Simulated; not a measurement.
# SrMg3: single points about a listed cell

A set of self-consistent runs on SrMg3 under further strains and shifts, swapped elements, distortions that keep the symmetry, other functionals, to map its energy surface near the listed cell.

Program: an electronic-structure code. Level of theory: DFT PBEsol, scalar-relativistic, plane waves, PAW. These are calculated values, not measurements.

## Step 1: Starting point

Symmetry: I4/mmm, No. 139, tetragonal system. The conventional cell has a = 5.443 Å, b = 5.443 Å, c = 7.671 Å, α = 90.00°, β = 90.00°, γ = 90.00°. Sr (site symmetry 4/mmm) has 8 Mg at 3.33 Å as nearest neighbours. Mg (site symmetry 4/mmm) is surrounded by 8 Mg at 3.33 Å. Mg (site symmetry -4m2) is surrounded by 4 Sr at 3.33 Å and 4 Mg at 3.33 Å.

As a file:

```cif
data_structure
_symmetry_space_group_name_H-M 'I4/mmm'
_symmetry_Int_Tables_number 139
_cell_length_a 5.4429
_cell_length_b 5.4429
_cell_length_c 7.6708
_cell_angle_alpha 90.000
_cell_angle_beta 90.000
_cell_angle_gamma 90.000
_cell_volume 227.25
loop_
_atom_site_label
_atom_site_type_symbol
_atom_site_symmetry_multiplicity
_atom_site_Wyckoff_symbol
_atom_site_fract_x
_atom_site_fract_y
_atom_site_fract_z
_atom_site_occupancy
Sr1 Sr 2 a 0.00000 0.00000 0.00000 1
Mg1 Mg 2 b 0.00000 0.00000 0.50000 1
Mg2 Mg 4 d 0.00000 0.50000 0.25000 1
```

The structure comes from the Materials Project (structure only).

## Step 2: A change within the space group

The change: strain xx, yy, zz, yz, xz, xy = -1.0, -1.0, +8.0, +0.0, +0.0, +0.0 %.

input.yaml

```yaml
crystal:
  lattice:
    - [-2.6943456748, 2.6943456748, 4.1423840984]
    - [2.6943456748, -2.6943456748, 4.1423840984]
    - [2.6943456748, 2.6943456748, -4.1423840984]
  atoms:
    - { symbol: Sr, position: [0.0, 0.0, 0.0] }
    - { symbol: Mg, position: [0.5, 0.5, 0.0] }
    - { symbol: Mg, position: [0.75, 0.25, 0.5] }
    - { symbol: Mg, position: [0.25, 0.75, 0.5] }
basis:
  ecutwfc: 420
kpoints:
  mp_grid: { grid: [12, 12, 12] }
hamiltonian:
  xc: pbesol
scf:
  occupations: { method: gaussian, width: 0.1 }
output:
  forces: true
  stress: true
  eigenvalues: true
  populations: true
```

Command:

```console
$ dft run input.yaml --threads 1 --pin off --max-ram 1331MiB --backend cpu --events-out ev --progress --plain --runs-dir out
```

## Step 3: A distortion that keeps the symmetry

input.yaml: that of step 2 with these lines changed.

```diff
@@ -2,5 +2,5 @@
   lattice:
-    - [-2.6943456748, 2.6943456748, 4.1423840984]
-    - [2.6943456748, -2.6943456748, 4.1423840984]
-    - [2.6943456748, 2.6943456748, -4.1423840984]
+    - [-2.7042789721, 2.7042789721, 4.1563833039]
+    - [2.7042789721, -2.7042789721, 4.1563833039]
+    - [2.7042789721, 2.7042789721, -4.1563833039]
   atoms:
@@ -22,2 +22 @@
   eigenvalues: true
-  populations: true
```

## Step 4: Substitution of an element, cell strained: Mg → Hg, first probe

input.yaml

```yaml
crystal:
  lattice:
    - [-2.6854648128, 2.6854648128, 3.56059067]
    - [2.6854648128, -2.6854648128, 3.56059067]
    - [2.6854648128, 2.6854648128, -3.56059067]
  atoms:
    - { symbol: Sr, position: [0.0, 0.0, 0.0] }
    - { symbol: Hg, position: [0.5, 0.5, 0.0] }
    - { symbol: Hg, position: [0.75, 0.25, 0.5] }
    - { symbol: Hg, position: [0.25, 0.75, 0.5] }
basis:
  ecutwfc: 420
kpoints:
  mp_grid: { grid: [6, 6, 6] }
hamiltonian:
  xc: pbesol
scf:
  occupations: { method: gaussian, width: 0.1 }
output:
  forces: true
  stress: true
  eigenvalues: true
```

## Step 5: Substitution of an element, cell strained: Mg → Hg

input.yaml: that of step 4 with these lines changed.

```diff
@@ -13,3 +13,3 @@
 kpoints:
-  mp_grid: { grid: [6, 6, 6] }
+  mp_grid: { grid: [12, 12, 12] }
 hamiltonian:
```

## Step 6: Another functional, on a distorted cell: r2SCAN

input.yaml

```yaml
crystal:
  lattice:
    - [-2.7091775845, 2.7091775845, 3.8181011315]
    - [2.7091775845, -2.7091775845, 3.8181011315]
    - [2.7091775845, 2.7091775845, -3.8181011315]
  atoms:
    - { symbol: Sr, position: [0.0, 0.0, 0.0] }
    - { symbol: Mg, position: [0.5, 0.5, 0.0] }
    - { symbol: Mg, position: [0.75, 0.25, 0.5] }
    - { symbol: Mg, position: [0.25, 0.75, 0.5] }
basis:
  ecutwfc: 500
kpoints:
  mp_grid: { grid: [12, 12, 12] }
hamiltonian:
  xc: r2scan
scf:
  occupations: { method: gaussian, width: 0.1 }
output:
  forces: true
  stress: true
  eigenvalues: true
```

## Step 7: One element swapped, cell strained: Sr → Ba, first probe

input.yaml

```yaml
crystal:
  lattice:
    - [-2.7225266996, 2.7225266996, 3.8369143211]
    - [2.7225266996, -2.7225266996, 3.8369143211]
    - [2.7225266996, 2.7225266996, -3.8369143211]
  atoms:
    - { symbol: Ba, position: [0.0, 0.0, 0.0] }
    - { symbol: Mg, position: [0.5, 0.5, 0.0] }
    - { symbol: Mg, position: [0.75, 0.25, 0.5] }
    - { symbol: Mg, position: [0.25, 0.75, 0.5] }
basis:
  ecutwfc: 420
kpoints:
  mp_grid: { grid: [6, 6, 6] }
hamiltonian:
  xc: pbesol
scf:
  occupations: { method: gaussian, width: 0.1 }
output:
  forces: true
  stress: true
  eigenvalues: true
```

## Step 8: One element swapped, cell strained: Sr → Ba

input.yaml: that of step 7 with these lines changed.

```diff
@@ -13,3 +13,3 @@
 kpoints:
-  mp_grid: { grid: [6, 6, 6] }
+  mp_grid: { grid: [12, 12, 12] }
 hamiltonian:
```

Q: Predict the outcome of this session. Wanted: for each run, case; energy; pressure; largest force.

**Answer**, as computed:

| step | case | energy (meV/atom) | pressure (GPa) | largest force (eV/Å) | gap on the mesh (eV) |
| --- | --- | --- | --- | --- | --- |
| 2 | a change within the space group | +0.0 | -1.9 | 0.00 | 0.00 |
| 3 | a distortion that keeps the symmetry | +4.1 | -2.1 | 0.00 | 0.00 |
| 5 | substitution of an element, cell strained: Mg → Hg | n/a | -0.6 | 0.00 | 0.00 |
| 6 | another functional, on a distorted cell: r2SCAN | n/a | 0.3 | 0.00 | 0.00 |
| 8 | one element swapped, cell strained: Sr → Ba | n/a | 0.7 | 0.00 | 0.00 |

Energies are counted from step 2, with the smearing taken to zero. Other atoms or functionals have another zero of energy (n/a). A gap of 0.00 means none on the mesh at this level.

The distorted cells of the listed formula and level show no gap on the mesh. Spin-orbit coupling is left out for Hg.

Wall-clock times with 4 atoms in the input: PBEsol single point (6 runs), 1.8 to 14 s each; r2SCAN single point, 19 s. They ran on one thread (processor not recorded). This isn't a like-for-like benchmark. The program was a development build.
